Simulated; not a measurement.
# SnAs2: a trial structure relaxed, part 2 of 3

Aim: relax SnAs2 from this start, 3R molybdenite type (R3m, No. 160), and see where it ends.

DFT PBE, scalar-relativistic, plane waves, PAW. Earlier steps stand in the parts before.

## 4. Full relaxation

Contents of input.yaml:

```yaml
crystal:
  lattice:
    - [1.8755579361, 1.0828538793, 5.8625248748]
    - [-1.8755579361, 1.0828538793, 5.8625248748]
    - [0.0, -2.1657077586, 5.8625248748]
  atoms:
    - { symbol: Sn, position: [0.9981950114, 0.9981950114, 0.9981950114] }
    - { symbol: As, position: [0.2099525565, 0.2099525565, 0.2099525565] }
    - { symbol: As, position: [0.4585524321, 0.4585524321, 0.4585524321] }
basis:
  ecutwfc: 420
kpoints:
  mp_grid: { grid: [12, 12, 12] }
hamiltonian:
  xc: pbe
scf:
  occupations: { method: gaussian, width: 0.1 }
output:
  forces: true
  stress: true
  eigenvalues: true
relax:
  adjacent_minimum: "off"
  f_tol: 0.01
  max_steps: 80
  cell: { stress_tol: 0.05 }
```

On the command line:

```console
$ dft run input.yaml --threads 1 --pin off --max-ram 2560MiB --backend cpu --events-out ev --progress --plain --runs-dir out
```

Log:

```text
Warning: RAYON_NUM_THREADS=1 ignored (pool sized by the plan → 1); use --threads N
basis.fft_grid_basis auto: the FFT boxes are laid along the combinations [[1, 0, -1], [0, 1, -1], [0, 0, 1]] of the cell's own vectors, 3.751, 3.751 and 6.250 Å long. The dense box has 27×27×45 points. Along the cell's own vectors, as sized, it would have 45×45×45, 2.78 times as many. Of the 6 symmetry operations that the crystal satisfies within crystal.symmetry.tolerance (time reversal apart; of a slab, those that keep its plane) the dense box along the cell's own vectors carries 6, and the one as laid loses 4 of those. basis.fft_grid_basis: typed keeps the cell's own vectors: state it where this run's energies or levels are differenced outside the engine with another run's, or held beside a run that keeps those vectors.
Engine: dft, aarch64-unknown-linux-gnu
Pseudopotentials: kind: paw
Pseudopotential: Sn, paw, valence charge 14, recommended cutoff 420 eV (normal), Sn.paw
Pseudopotential: As, paw, valence charge 15, recommended cutoff 420 eV (normal), As.paw
Functional definition: PBE
  parameter kappa = 0.804
  parameter beta = 0.06672455060314922
  exchange = pbe_x(kappa = kappa, mu = beta*pi^2/3)
  correlation = pbe_c(beta = beta)
Crystal: 3 atoms, lattice volume = 71.439 Å³
Basis set: ecut = 420 eV, 1399 PW (Γ), FFT grids on a1−a3, a2−a3, a3, exchange–correlation on 54×54×90 points (8 copies of the dense FFT grid, shifted against one another)
Bands: 27, of which v1, the nominal top of the filled ones, is band 22 counted from 1 (21 counted from 0)
Symmetry: 6 space group operations
Space group: R3m (ITA 160), of the structure as read, at distance tolerance 4.1e-5 Å
k-points: 189 of 1728 (time reversal used)
Non-local potential: Sn, projectors of the file, l = 0: 2, l = 1: 2, l = 2: 2, l = 3: 2
Non-local potential: As, projectors of the file, l = 0: 2, l = 1: 2, l = 2: 3, l = 3: 1
PAW form: soft (Blöchl's): semilocal exchange-correlation on the pseudo side does not see the compensation charge
PAW one-centre angular grid: Sn, 590 points (default); XC on 64 Gauss nodes
PAW one-centre angular grid: As, 590 points (default); XC on 64 Gauss nodes
Initial density: superposition of atomic densities (neutral atoms: chi_scale 0, normalization atom), corrected by the library's trained network
Initial wavefunctions: pseudopotential atomic-orbital guess
Functional: x = pbe(κ = 0.804, μ = 0.2195149727645171), c = pbe(β = 0.06672455060314922)
SCF iter   1: F=—  HF=-15736.100492 eV  |F-HF|=—  |Δ(HF+E_count)|=         —  Δρ=2.07e-3  dr2=4.56e-3  ethr=1.77e-3  ⟨swp⟩=6.0  Hψ=21854  notcnv=0
preconditioner: auto → Kerker (q_TF=auto, 2.517 Å⁻¹)  [metal: Δε(μ)=0.003 eV  Ē_g=8.673 eV  σ=0.100 eV  W_gap=0.02  n_scr=22 (ndim 8)  ℏωp=16.4 eV  f_vac=0.000  D(μ)=1.46/eV (n_scr^D=2)]
SCF iter   2: F=—  HF=-15736.099552 eV  |F-HF|=—  |Δ(HF+E_count)|=   9.40e-4  Δρ=1.25e-3  dr2=1.85e-3  ethr=1.04e-5  ⟨swp⟩=2.0  Hψ=7602  notcnv=0
SCF iter   3: F=—  HF=-15736.099633 eV  |F-HF|=—  |Δ(HF+E_count)|=   8.12e-5  Δρ=4.71e-4  dr2=2.46e-4  ethr=4.20e-6  ⟨swp⟩=2.0  Hψ=7257  notcnv=0
SCF iter   4: F=—  HF=-15736.099526 eV  |F-HF|=—  |Δ(HF+E_count)|=   1.07e-4  Δρ=2.25e-4  dr2=6.20e-5  ethr=5.59e-7  ⟨swp⟩=2.0  Hψ=9044  notcnv=0
SCF iter   5: F=—  HF=-15736.099513 eV  |F-HF|=—  |Δ(HF+E_count)|=   1.33e-5  Δρ=6.93e-5  dr2=8.03e-6  ethr=1.41e-7  ⟨swp⟩=2.0  Hψ=7224  notcnv=0
SCF iter   6: F=—  HF=-15736.099512 eV  |F-HF|=—  |Δ(HF+E_count)|=   1.13e-6  Δρ=4.15e-5  dr2=1.81e-6  ethr=1.82e-8  ⟨swp⟩=2.0  Hψ=9123  notcnv=0
SCF iter   7: F=—  HF=-15736.099512 eV  |F-HF|=—  |Δ(HF+E_count)|=   2.31e-7  Δρ=1.46e-5  dr2=1.82e-7  ethr=4.12e-9  ⟨swp⟩=2.0  Hψ=9128  notcnv=0
SCF iter   8: F=-15736.099511 eV  HF=-15736.099512 eV  |F-HF|=2.27e-8  |Δ(HF+E_count)|=   2.66e-8  Δρ=4.76e-6  dr2=2.16e-8  ethr=2.27e-10  ⟨swp⟩=6.7  Hψ=20721  notcnv=0
SCF 1 converged in 8 iterations: F = -15736.099511 eV  dr2 = 2.16e-8
relax step   1: F+E_penalty+E_count = -15736.09951149 eV  Δ(F+E_penalty+E_count) = +0.000e0 eV  max|allowed force component| = 1.083e-1 eV/Å  Δτ_max = 0.0000 Å  P = +0.095 GPa  Ω = 71.439 Å³  (8 SCF iters, dr2 threshold 1.00e-7 eV, accepted)
Crystal: 3 atoms, lattice volume = 71.117 Å³
Basis set: ecut = 420 eV, 1411 PW (Γ), FFT grids on a1−a3, a2−a3, a3, exchange–correlation on 54×54×90 points (8 copies of the dense FFT grid, shifted against one another)
Initial density: handed on by an earlier stage of this run
Initial wavefunctions: those handed on with the density
iter 1 solved again at ethr=2.91e-6 eV; its pass at ethr=3.10e-3 eV (dr2=1.28e-3 eV) is discarded
SCF iter   1: F=—  HF=-15736.103307 eV  |F-HF|=—  |Δ(HF+E_count)|=         —  Δρ=8.44e-4  dr2=1.29e-3  ethr=2.91e-6  ⟨swp⟩=2.0  Hψ=30126  notcnv=0
preconditioner: auto → Kerker (q_TF=auto, 2.518 Å⁻¹)  [metal: Δε(μ)=0.008 eV  Ē_g=15.262 eV  σ=0.100 eV  W_gap=0.04  n_scr=22 (ndim 8)  ℏωp=21.6 eV  f_vac=0.000  D(μ)=1.55/eV (n_scr^D=8)]
SCF iter   2: F=—  HF=-15736.103148 eV  |F-HF|=—  |Δ(HF+E_count)|=   1.60e-4  Δρ=5.33e-4  dr2=5.78e-4  ethr=2.91e-6  ⟨swp⟩=1.0  Hψ=5103  notcnv=0
SCF iter   3: F=—  HF=-15736.103027 eV  |F-HF|=—  |Δ(HF+E_count)|=   1.20e-4  Δρ=1.18e-4  dr2=2.63e-5  ethr=1.31e-6  ⟨swp⟩=2.0  Hψ=6067  notcnv=0
SCF iter   4: F=—  HF=-15736.103023 eV  |F-HF|=—  |Δ(HF+E_count)|=   4.58e-6  Δρ=7.31e-5  dr2=7.57e-6  ethr=5.97e-8  ⟨swp⟩=2.0  Hψ=9247  notcnv=0
SCF iter   5: F=—  HF=-15736.103022 eV  |F-HF|=—  |Δ(HF+E_count)|=   7.74e-7  Δρ=2.30e-5  dr2=6.72e-7  ethr=1.72e-8  ⟨swp⟩=2.9  Hψ=9308  notcnv=0
SCF iter   6: F=-15736.103022 eV  HF=-15736.103022 eV  |F-HF|=3.28e-8  |Δ(HF+E_count)|=   1.95e-7  Δρ=9.17e-6  dr2=7.78e-8  ethr=6.82e-10  ⟨swp⟩=5.5  Hψ=20051  notcnv=0
SCF 2 converged in 6 iterations: F = -15736.103022 eV  dr2 = 7.78e-8
relax step   2: F+E_penalty+E_count = -15736.10302215 eV  Δ(F+E_penalty+E_count) = -3.511e-3 eV  max|allowed force component| = 1.656e-1 eV/Å  Δτ_max = 0.0169 Å  P = -0.121 GPa  Ω = 71.117 Å³  energy of the carried Pulay correction = +5.675e-5 eV  (6 SCF iters, dr2 threshold 3.00e-7 eV, accepted)
Crystal: 3 atoms, lattice volume = 71.305 Å³
Basis set: ecut = 420 eV, 1417 PW (Γ), FFT grids on a1−a3, a2−a3, a3, exchange–correlation on 54×54×90 points (8 copies of the dense FFT grid, shifted against one another)
iter 1 solved again at ethr=3.43e-7 eV; its pass at ethr=3.10e-3 eV (dr2=1.51e-4 eV) is discarded
SCF iter   1: F=—  HF=-15736.104974 eV  |F-HF|=—  |Δ(HF+E_count)|=         —  Δρ=4.19e-4  dr2=1.52e-4  ethr=3.43e-7  ⟨swp⟩=2.2  Hψ=25051  notcnv=0
preconditioner: auto → Kerker (q_TF=auto, 2.517 Å⁻¹)  [metal: Δε(μ)=0.004 eV  Ē_g=8.662 eV  σ=0.100 eV  W_gap=0.02  n_scr=22 (ndim 8)  ℏωp=16.5 eV  f_vac=0.000  D(μ)=1.55/eV (n_scr^D=8)]
SCF iter   2: F=—  HF=-15736.104959 eV  |F-HF|=—  |Δ(HF+E_count)|=   1.54e-5  Δρ=2.57e-4  dr2=6.94e-5  ethr=3.43e-7  ⟨swp⟩=1.0  Hψ=5103  notcnv=0
SCF iter   3: F=—  HF=-15736.104947 eV  |F-HF|=—  |Δ(HF+E_count)|=   1.12e-5  Δρ=4.58e-5  dr2=3.76e-6  ethr=1.58e-7  ⟨swp⟩=2.0  Hψ=6088  notcnv=0
SCF iter   4: F=—  HF=-15736.104947 eV  |F-HF|=—  |Δ(HF+E_count)|=   5.40e-7  Δρ=2.35e-5  dr2=1.04e-6  ethr=8.55e-9  ⟨swp⟩=2.0  Hψ=8659  notcnv=0
SCF iter   5: F=-15736.104947 eV  HF=-15736.104947 eV  |F-HF|=2.22e-10  |Δ(HF+E_count)|=   2.18e-7  Δρ=8.98e-6  dr2=8.61e-8  ethr=6.82e-10  ⟨swp⟩=5.8  Hψ=22251  notcnv=0
SCF 3 converged in 5 iterations: F = -15736.104947 eV  dr2 = 8.61e-8
relax step   3: F+E_penalty+E_count = -15736.10494660 eV  Δ(F+E_penalty+E_count) = -1.924e-3 eV  max|allowed force component| = 8.078e-2 eV/Å  Δτ_max = 0.0089 Å  P = -0.085 GPa  Ω = 71.305 Å³  energy of the carried Pulay correction = +2.353e-5 eV  (5 SCF iters, dr2 threshold 3.00e-7 eV, accepted)
[... from here on, the SCF cycles and remarks between the steps are left out ...]
relax step   4: F+E_penalty+E_count = -15736.10754051 eV  Δ(F+E_penalty+E_count) = -2.594e-3 eV  max|allowed force component| = 1.031e-2 eV/Å  Δτ_max = 0.0151 Å  P = -0.021 GPa  Ω = 71.516 Å³  energy of the carried Pulay correction = -1.349e-5 eV  (6 SCF iters, dr2 threshold 3.00e-7 eV, accepted)
relax step   5: F+E_penalty+E_count = -15736.11256416 eV  Δ(F+E_penalty+E_count) = -5.024e-3 eV  max|allowed force component| = 2.324e-1 eV/Å  Δτ_max = 0.0495 Å  P = +0.280 GPa  Ω = 72.274 Å³  energy of the carried Pulay correction = -1.458e-4 eV  (7 SCF iters, dr2 threshold 3.00e-7 eV, accepted)
relax step   6: F+E_penalty+E_count = -15736.11663734 eV  Δ(F+E_penalty+E_count) = -4.073e-3 eV  max|allowed force component| = 1.628e-1 eV/Å  Δτ_max = 0.0166 Å  P = +0.100 GPa  Ω = 72.471 Å³  energy of the carried Pulay correction = -1.800e-4 eV  (6 SCF iters, dr2 threshold 3.00e-7 eV, accepted)
relax step   7: F+E_penalty+E_count = -15736.11823343 eV  Δ(F+E_penalty+E_count) = -1.596e-3 eV  max|allowed force component| = 2.675e-1 eV/Å  Δτ_max = 0.0443 Å  P = -0.348 GPa  Ω = 72.778 Å³  energy of the carried Pulay correction = -2.329e-4 eV  (7 SCF iters, dr2 threshold 3.00e-7 eV, accepted)
relax step   8: F+E_penalty+E_count = -15736.12467927 eV  Δ(F+E_penalty+E_count) = -6.446e-3 eV  max|allowed force component| = 1.126e-1 eV/Å  Δτ_max = 0.0418 Å  P = +0.249 GPa  Ω = 72.682 Å³  energy of the carried Pulay correction = -2.164e-4 eV  (7 SCF iters, dr2 threshold 3.00e-7 eV, accepted)
relax step   9: F+E_penalty+E_count = -15736.12510851 eV  Δ(F+E_penalty+E_count) = -4.292e-4 eV  max|allowed force component| = 3.388e-2 eV/Å  Δτ_max = 0.0122 Å  P = +0.348 GPa  Ω = 72.242 Å³  energy of the carried Pulay correction = -1.402e-4 eV  (5 SCF iters, dr2 threshold 3.00e-7 eV, accepted)
relax step  10: F+E_penalty+E_count = -15736.12524035 eV  Δ(F+E_penalty+E_count) = -1.318e-4 eV  max|allowed force component| = 5.067e-3 eV/Å  Δτ_max = 0.0039 Å  P = -0.191 GPa  Ω = 72.941 Å³  energy of the carried Pulay correction = -2.610e-4 eV  (5 SCF iters, dr2 threshold 3.00e-7 eV, accepted)
relax step  11: F+E_penalty+E_count = -15736.12555573 eV  Δ(F+E_penalty+E_count) = -3.154e-4 eV  max|allowed force component| = 2.170e-3 eV/Å  Δτ_max = 0.0015 Å  P = -0.004 GPa  Ω = 72.713 Å³  energy of the carried Pulay correction = -2.217e-4 eV  (5 SCF iters, dr2 threshold 1.55e-7 eV, accepted)
relax step  12: F+E_penalty+E_count = -15736.12711557 eV  Δ(F+E_penalty+E_count) = -1.560e-3 eV  max|allowed force component| = 2.817e-3 eV/Å  Δτ_max = 0.0000 Å  P = +0.027 GPa  Ω = 72.713 Å³  stress off target by 9.77e-2 GPa  SCF on the basis re-selected at this cell (its energy is not comparable with the rows above)  (7 SCF iters)
relax step  13: F+E_penalty+E_count = -15736.12717898 eV  Δ(F+E_penalty+E_count) = -6.341e-5 eV  max|allowed force component| = 1.476e-3 eV/Å  Δτ_max = 0.0021 Å  P = +0.000 GPa  Ω = 72.802 Å³  energy of the carried Pulay correction = -1.446e-5 eV  (5 SCF iters, dr2 threshold 2.39e-8 eV, accepted)
Basis set: ecut = 420 eV, 1419 PW (Γ), FFT grids on a1−a3, a2−a3, a3, exchange–correlation on 48×48×96 points (8 copies of the dense FFT grid, shifted against one another)
iter 1 solved again at ethr=4.38e-8 eV; its pass at ethr=3.10e-3 eV (dr2=1.93e-5 eV) is discarded
SCF iter   1: F=—  HF=-15736.127201 eV  |F-HF|=—  |Δ(HF+E_count)|=         —  Δρ=5.66e-6  dr2=1.22e-8  ethr=4.38e-8  ⟨swp⟩=3.1  Hψ=34064  notcnv=0
SCF iter   2: F=—  HF=-15736.127192 eV  |F-HF|=—  |Δ(HF+E_count)|=   9.18e-6  Δρ=3.15e-6  dr2=5.93e-9  ethr=2.77e-11  ⟨swp⟩=2.8  Hψ=9541  notcnv=0
SCF iter   3: F=—  HF=-15736.127192 eV  |F-HF|=—  |Δ(HF+E_count)|=   3.38e-8  Δρ=1.15e-6  dr2=2.19e-9  ethr=1.35e-11  ⟨swp⟩=1.0  Hψ=5103  notcnv=0
SCF iter   4: F=—  HF=-15736.127192 eV  |F-HF|=—  |Δ(HF+E_count)|=  1.64e-11  Δρ=5.82e-7  dr2=1.40e-10  ethr=4.98e-12  ⟨swp⟩=2.0  Hψ=5993  notcnv=0
SCF iter   5: F=-15736.127192 eV  HF=-15736.127192 eV  |F-HF|=1.82e-12  |Δ(HF+E_count)|=   1.45e-9  Δρ=8.75e-8  dr2=8.35e-12  ethr=1.00e-12  ⟨swp⟩=4.8  Hψ=24209  notcnv=0
SCF 14 converged in 5 iterations: F = -15736.127192 eV  dr2 = 8.35e-12
relax step  14: F+E_penalty+E_count = -15736.12719156 eV  Δ(F+E_penalty+E_count) = -1.258e-5 eV  max|allowed force component| = 1.442e-3 eV/Å  Δτ_max = 0.0000 Å  P = +0.000 GPa  Ω = 72.802 Å³  stress off target by 6.93e-3 GPa  SCF on the basis re-selected at this cell (its energy is not comparable with the rows above)  (5 SCF iters)
basis re-selected at this cell: Δ(F+E_penalty+E_count) = -1.258e-5 eV, ΔP = -0.000 GPa vs the last step (what re-selecting the basis moved, of the pressure what is left beyond the Pulay correction that the steps carried, after the strain that the cell walked since its last selection, with what the two solves' SCF thresholds leave and, on support functions, any second-order correction that the steps lacked; it is no measure of the basis error at this ecutwfc). The dense FFT grid was sized anew with the basis: this SCF ran on 24×24×48 points, the steps before it on 25×25×48, so part of this shift can come from that change (see relax.cell in the input reference). This SCF's stress stands 6.93e-3 GPa from its target on what of the cell is left free (relax.cell.stress_tol is 5.00e-2 GPa) and its largest allowed force component is 1.44e-3 eV/Å (relax.f_tol is 1.00e-2 eV/Å): within both
SCF converged after 5 iterations
Free energy (F): -15736.127192 eV
Harris-Foulkes:  -15736.127192 eV  (|F-HF|=1.82e-12)
Internal energy: -15736.121403 eV  (E = F + TS)
E sigma→0 (E₀):  -15736.124297 eV
Entropy (-TS):   -0.005789 eV (-1.930 meV/atom)
Fermi energy:    10.220940 eV
--- Per-component energies (eV) ---
  E_band       = -568.103177
  E_kinetic    = 389.529637
  E_local      = -4503.639141  (includes V_loc(G=0)·N_el)
  E_nonlocal   = -1374.368835
  E_hartree    = 2529.985762
  E_xc         = -540.977262
  E_vxc        = -254.142034  (∫ρ·V_xc dr)
  E_paw        = -7803.099239  (= ΣΔE_a)
  E_vpaw       = 114.545651  (= ΣTr[D̂ρ^β])
  E_aug_tail   = 0.000015  (compensation charges beyond the density's cutoff)
  E_ewald      = -4433.552340
  E_smearing   = -0.005789  (= −TS)
  E_closure    = -0.000000  (closes the sum)
  Σ components = -15736.127192   (vs F -15736.127192, Δ=0.00e0)
--- Forces (eV/Å), atoms counted from 1 ---
  atom   1  Sn     0.00000000    -0.00000000    -0.00005845
  atom   2  As     0.00000000     0.00000000    -0.00138309
  atom   3  As    -0.00000000     0.00000000     0.00144154
  max |Σ_I F_I| component: 4.08e-10 eV/Å
--- Stress (GPa, compression-positive) ---
       -0.003458      -0.000000      -0.000000
       -0.000000      -0.003458      -0.000000
       -0.000000      -0.000000       0.006930
  P = ⅓ Tr σ = 0.0000 GPa (0.000 kbar)
--- Band table (eV; the first three rows and the last of 189) ---
  k-point 0: bands = ["-25.9162", "-25.9162", "-25.8786", "-25.8716", "-25.8716", "-25.8237", "-25.8190", "-25.8190", "-25.7871", "-25.7871", "-11.4120", "-11.3832", "-11.3832", "-11.3563", "-11.3563", "-4.2020", "0.9732", "1.5002", "9.4853", "9.4853", "9.9356", "10.1841", "12.4176", "12.4176", "14.2620", "15.5520", "15.5520"]
  k-point 1: bands = ["-25.9159", "-25.9143", "-25.8779", "-25.8715", "-25.8706", "-25.8240", "-25.8196", "-25.8191", "-25.7892", "-25.7872", "-11.4093", "-11.3835", "-11.3781", "-11.3589", "-11.3569", "-4.1081", "0.9911", "1.6403", "8.2590", "9.2731", "10.0027", "10.8234", "12.3218", "12.5084", "14.3354", "14.9009", "15.4027"]
  k-point 2: bands = ["-25.9152", "-25.9090", "-25.8768", "-25.8704", "-25.8676", "-25.8253", "-25.8215", "-25.8194", "-25.7954", "-25.7874", "-11.4045", "-11.3819", "-11.3662", "-11.3642", "-11.3586", "-3.8293", "1.0670", "1.9990", "6.8338", "8.8079", "9.4838", "10.8225", "12.5202", "12.7623", "13.5049", "14.3635", "15.2800"]
  k-point 188: bands = ["-25.9162", "-25.9162", "-25.8786", "-25.8716", "-25.8716", "-25.8237", "-25.8190", "-25.8190", "-25.7871", "-25.7871", "-11.4115", "-11.3832", "-11.3832", "-11.3563", "-11.3563", "-4.1273", "-0.3063", "4.0469", "6.4590", "9.4526", "9.4526", "12.1048", "12.5550", "12.5550", "14.3961", "15.3857", "15.3857"]
--- Relaxed structure (12 steps of the walk, 12 accepted, 2 SCFs on fresh bases) ---
  F+E_penalty+E_count = -15736.12719156 eV   max|allowed force component| = 1.442e-3 eV/Å   (the final SCF, on the basis selected at the relaxed cell)
  cell:  # Å, volume = 72.8016 Å³
    - [1.794974012278358, 1.0363287291772927, 6.522796735957125]
    - [-1.794974012278358, 1.0363287291772927, 6.522796735957125]
    - [4.8514345212807464e-33, -2.0726574583545854, 6.522796735957125]
  atoms:
    - { symbol: Sn, position: [0.9981297421558222, 0.9981297421558222, 0.9981297421558222] }
    - { symbol: As, position: [0.20555154670731068, 0.20555154670731068, 0.20555154670731068] }
    - { symbol: As, position: [0.46301871113686743, 0.46301871113686743, 0.46301871113686743] }
```

Wall time 8.4 min (1 thread of Arm Neoverse V1, shared host); peak memory 0.55 GiB.

Step by step:

```csv
step,E - E(step 1) (eV/cell),largest force component (eV/Å),pressure (GPa),volume (Å³)
1,0.0000,0.1083,0.09,71.44
2,-0.0035,0.1656,-0.12,71.12
3,-0.0054,0.0808,-0.08,71.31
4,-0.0080,0.0103,-0.02,71.52
5,-0.0131,0.2324,0.28,72.27
6,-0.0171,0.1628,0.10,72.47
7,-0.0187,0.2675,-0.35,72.78
8,-0.0252,0.1126,0.25,72.68
9,-0.0256,0.0339,0.35,72.24
10,-0.0257,0.0051,-0.19,72.94
11,-0.0260,0.0022,0.00,72.71
12,-0.0276,0.0028,0.03,72.71
13,-0.0277,0.0015,0.00,72.80
14,-0.0277,0.0014,0.00,72.80
```

Step 1 is the start. Steps 12, 14 each repeat the geometry before them on a plane-wave basis chosen anew, so the energy can jump there without any move.

Lengths and angles in the start's conventional setting:

|  | before | after | change |
| --- | --- | --- | --- |
| a (Å) | 3.751 | 3.590 | -4.3 % |
| b (Å) | 3.751 | 3.590 | -4.3 % |
| c (Å) | 17.588 | 19.568 | +11.3 % |
| volume (Å³/atom) | 23.81 | 24.27 | +1.9 % |
| shortest distance (Å) | 2.629 | 2.549 | -3.0 % |
| space group (0.01 Å) | R3m | R3m | same |

The run keeps the 6 symmetry operations of the start, so it could not have lowered the symmetry.

[end of part 2 of 3]
